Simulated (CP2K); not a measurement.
**PM3 run of CH6AlFSi (SMILES C[SiH2][AlH][F])**

Aim: the vertical ionisation energy of CH6AlFSi at PM3, from 2 runs. 

Program for the calculation: CP2K 2026.2.

2 further runs of the same task are left out: 2 set aside as unsound or not needed.

### 1 The system as given

CH6AlFSi has 10 atoms, charge 0, and is taken as a singlet. SMILES: `C[SiH2][AlH][F]`. The coordinates come from a PBE0-D4/def2-TZVP relaxation. This is one conformer, not always the lowest.

Bond lengths: C1–Si2 1.882 Å, Si2–Al3 2.453 Å, Al3–F4 1.655 Å, C1–H5 1.092 Å, C1–H6 1.092 Å, C1–H7 1.092 Å, Si2–H8 1.493 Å, Si2–H9 1.493 Å, Al3–H10 1.586 Å. Some angles: C1–Si2–Al3 113.1°, Si2–Al3–F4 117.3°, C1–Si2–H8 109.7°, C1–Si2–H9 109.6°, Al3–Si2–H8 109.0°, Al3–Si2–H9 108.9°, Si2–C1–H5 110.6°, Si2–C1–H6 111.0°, Si2–C1–H7 111.0°, Si2–Al3–H10 127.4°.

### 2 The energy at PM3

The input, molecule.xyz:

```xyz
10

C      0.209300     1.522100    -0.549700
Si    -0.487300     0.185700     0.578100
Al     0.320500    -2.061900     0.018500
F     -0.271300    -3.324400     0.910100
H     -0.171000     2.504900    -0.262800
H     -0.069900     1.340800    -1.589900
H      1.299800     1.551100    -0.495300
H     -1.978700     0.198000     0.509600
H     -0.129200     0.490400     1.995500
H      1.361100    -2.457900    -1.111000
```

The input, run.inp:

```
&GLOBAL
   PROJECT_NAME run
   RUN_TYPE ENERGY
   PRINT_LEVEL MEDIUM
&END

&FORCE_EVAL
   METHOD QS
   &DFT
      CHARGE 0
      MULTIPLICITY 1
      &QS
         METHOD PM3
         EPS_DEFAULT 1.0E-10
         &SE
            &COULOMB
               CUTOFF [angstrom] 50
               RC_RANGE [angstrom] 0
            &END
            &EXCHANGE
               CUTOFF [angstrom] 50
               RC_RANGE [angstrom] 0
            &END
         &END
      &END
      &POISSON
         PERIODIC NONE
         POISSON_SOLVER ANALYTIC
      &END
      &SCF
         SCF_GUESS ATOMIC
         EPS_SCF 1.0E-06
         MAX_SCF 100
         ADDED_MOS 4
         &DIAGONALIZATION
            ALGORITHM STANDARD
         &END
         &MIXING
            METHOD DIRECT_P_MIXING
            ALPHA 0.4
         &END
      &END
      &PRINT
         &MOMENTS
            PERIODIC F
            REFERENCE COM
            MAX_MOMENT 1
         &END
         &MO ON
            ENERGIES T
            OCCUPATION_NUMBERS T
            NDIGITS 6
            &EACH
               QS_SCF 0
            &END
            ADD_LAST NUMERIC
         &END
         &HIRSHFELD OFF
         &END
      &END
   &END
   &SUBSYS
      &CELL
         ABC [angstrom] 11.3 13.8 11.6
         PERIODIC NONE
      &END
      &TOPOLOGY
         COORD_FILE_NAME molecule.xyz
         COORD_FILE_FORMAT XYZ
         &CENTER_COORDINATES
         &END
      &END
   &END
&END
```

Command:

```sh
OMP_NUM_THREADS=1 cp2k.psmp -i run.inp -o run.out
```

Log:

```text
CP2K| version string:                                       CP2K version 2026.2
[...]
 GLOBAL| Method name                                                        CP2K
[...]
 GLOBAL| Run type                                                         ENERGY
[...]
                             - Atoms:                                         10
[...]
                             - Spherical basis functions:                     22
[...]
 Number of electrons:                                                         24
[...]
     1 P_Mix/Diag. 0.40E+00    0.0     0.87384826       -24.0087240501 -2.40E+01
[...]
    18 DIIS/Diag.  0.16E-06    0.0     0.00000027       -28.4312171134 -2.34E-12
  *** SCF run converged in    18 steps ***
  Core-core repulsion energy [eV]:                           1043.15585462067656
  Core Hamiltonian energy [eV]:                             -1246.36655522120236
  Two-electron integral energy [eV]:                        -1140.88412356273670
  Electronic energy [eV]:                                   -1816.80861700257060
  Total energy [eV]:                                         -773.65276238189392
  Atomic reference energy [eV]:                               771.77301358994680
  Heat of formation [kcal/mol]:                               -43.34804036311021
[...]
 SE_DIPOLE| Moment [Debye]         -0.45597372      -0.93001624       0.69760126
 SE_DIPOLE| Derivative [a.u.]       0.00000000       0.00000000       0.00000000
 ENERGY| Total FORCE_EVAL ( QS ) energy [hartree]            -28.431217113402724
[...]
```

Run time: 1.1 s. Hardware: 1 thread of Intel Xeon at 2.70GHz, shared host; peak memory 0.19 GiB.

### 3 The doublet cation

molecule.xyz is that of step 2.

The input, run.inp:

```
&GLOBAL
    PROJECT_NAME run
    RUN_TYPE ENERGY
    PRINT_LEVEL MEDIUM
&END GLOBAL

&FORCE_EVAL
    METHOD QUICKSTEP
    &DFT
        CHARGE 1
        MULTIPLICITY 2
        UKS T
        ! Quickstep
        &QS
            METHOD PM3
            EPS_DEFAULT 1.0E-10
            &SE
                &COULOMB
                    CUTOFF [angstrom] 50
                    RC_RANGE [angstrom] 0
                &END COULOMB
                &EXCHANGE
                    CUTOFF [angstrom] 50
                    RC_RANGE [angstrom] 0
                &END EXCHANGE
            &END SE
        &END QS
        ! no periodic images
        &POISSON
            PERIODIC NONE
            POISSON_SOLVER ANALYTIC
        &END POISSON
        ! self-consistent field
        &SCF
            SCF_GUESS ATOMIC
            EPS_SCF 1.0E-06
            MAX_SCF 100
            ADDED_MOS 4
            &DIAGONALIZATION
                ALGORITHM STANDARD
            &END DIAGONALIZATION
            &MIXING
                METHOD DIRECT_P_MIXING
                ALPHA 0.4
            &END MIXING
        &END SCF
        ! extra output
        &PRINT
            &MOMENTS
                PERIODIC F
                REFERENCE COM
                MAX_MOMENT 1
            &END MOMENTS
            &MO ON
                ENERGIES T
                OCCUPATION_NUMBERS T
                NDIGITS 6
                &EACH
                    QS_SCF 0
                &END EACH
                ADD_LAST NUMERIC
            &END MO
            &HIRSHFELD OFF
            &END HIRSHFELD
        &END PRINT
    &END DFT
    &SUBSYS
        &CELL
            ABC [angstrom] 11.3 13.8 11.6
            PERIODIC NONE
        &END CELL
        &TOPOLOGY
            COORD_FILE_NAME molecule.xyz
            COORD_FILE_FORMAT XYZ
            &CENTER_COORDINATES
            &END CENTER_COORDINATES
        &END TOPOLOGY
    &END SUBSYS
&END FORCE_EVAL
```

Command:

```sh
OMP_NUM_THREADS=1 cp2k.psmp -i run.inp > run.out 2>&1
```

Log:

```text
CP2K| version string:                                       CP2K version 2026.2
[...]
 GLOBAL| Method name                                                        CP2K
[...]
 GLOBAL| Run type                                                         ENERGY
[...]
                             - Atoms:                                         10
[...]
                             - Spherical basis functions:                     22
[...]
 Number of electrons:                                                         12
[...]
     1 P_Mix/Diag. 0.40E+00    0.0     0.43379504       -23.6297085857 -2.36E+01
[...]
    85 DIIS/Diag.  0.14E-06    0.0     0.00000046       -28.1186856443 -1.78E-12
  *** SCF run converged in    85 steps ***
  Core-core repulsion energy [eV]:                           1043.15585462067656
  Core Hamiltonian energy [eV]:                             -1226.04952401755259
  Two-electron integral energy [eV]:                        -1164.50935842559784
  Electronic energy [eV]:                                   -1808.30420323035150
  Total energy [eV]:                                         -765.14834860967494
  Atomic reference energy [eV]:                               771.77301358994680
  Heat of formation [kcal/mol]:                               152.76841575167882
[...]
 SE_DIPOLE| Moment [Debye]          0.31651739      -5.14526556       0.48182237
 SE_DIPOLE| Derivative [a.u.]       0.00000000       0.00000000       0.00000000
 ENERGY| Total FORCE_EVAL ( QS ) energy [hartree]            -28.118685644328981
[...]
```

Run time: 1.3 s. Hardware: 1 thread of Intel Xeon at 2.70GHz, shared host; peak memory 0.19 GiB.

### 4 Outcome

Level: PM3.

```
                                          quantity           value
                    singlet CH6AlFSi: total energy    -28.43122 Eh
                   singlet CH6AlFSi: dipole moment          1.25 D
                     singlet CH6AlFSi: HOMO energy        -9.02 eV
                     singlet CH6AlFSi: LUMO energy        -2.44 eV
                   singlet CH6AlFSi: HOMO–LUMO gap         6.57 eV
               singlet CH6AlFSi: heat of formation  -43.3 kcal/mol
                      doublet cation: total energy    -28.11869 Eh
doublet cation: HOMO energy (highest over α and β)       -15.13 eV
 doublet cation: LUMO energy (lowest over α and β)        -8.64 eV
                 doublet cation: heat of formation  152.8 kcal/mol
vertical ionisation energy (to the doublet cation)        8.504 eV
```

The vertical ionisation energy comes to 8.50 eV (821 kJ/mol).
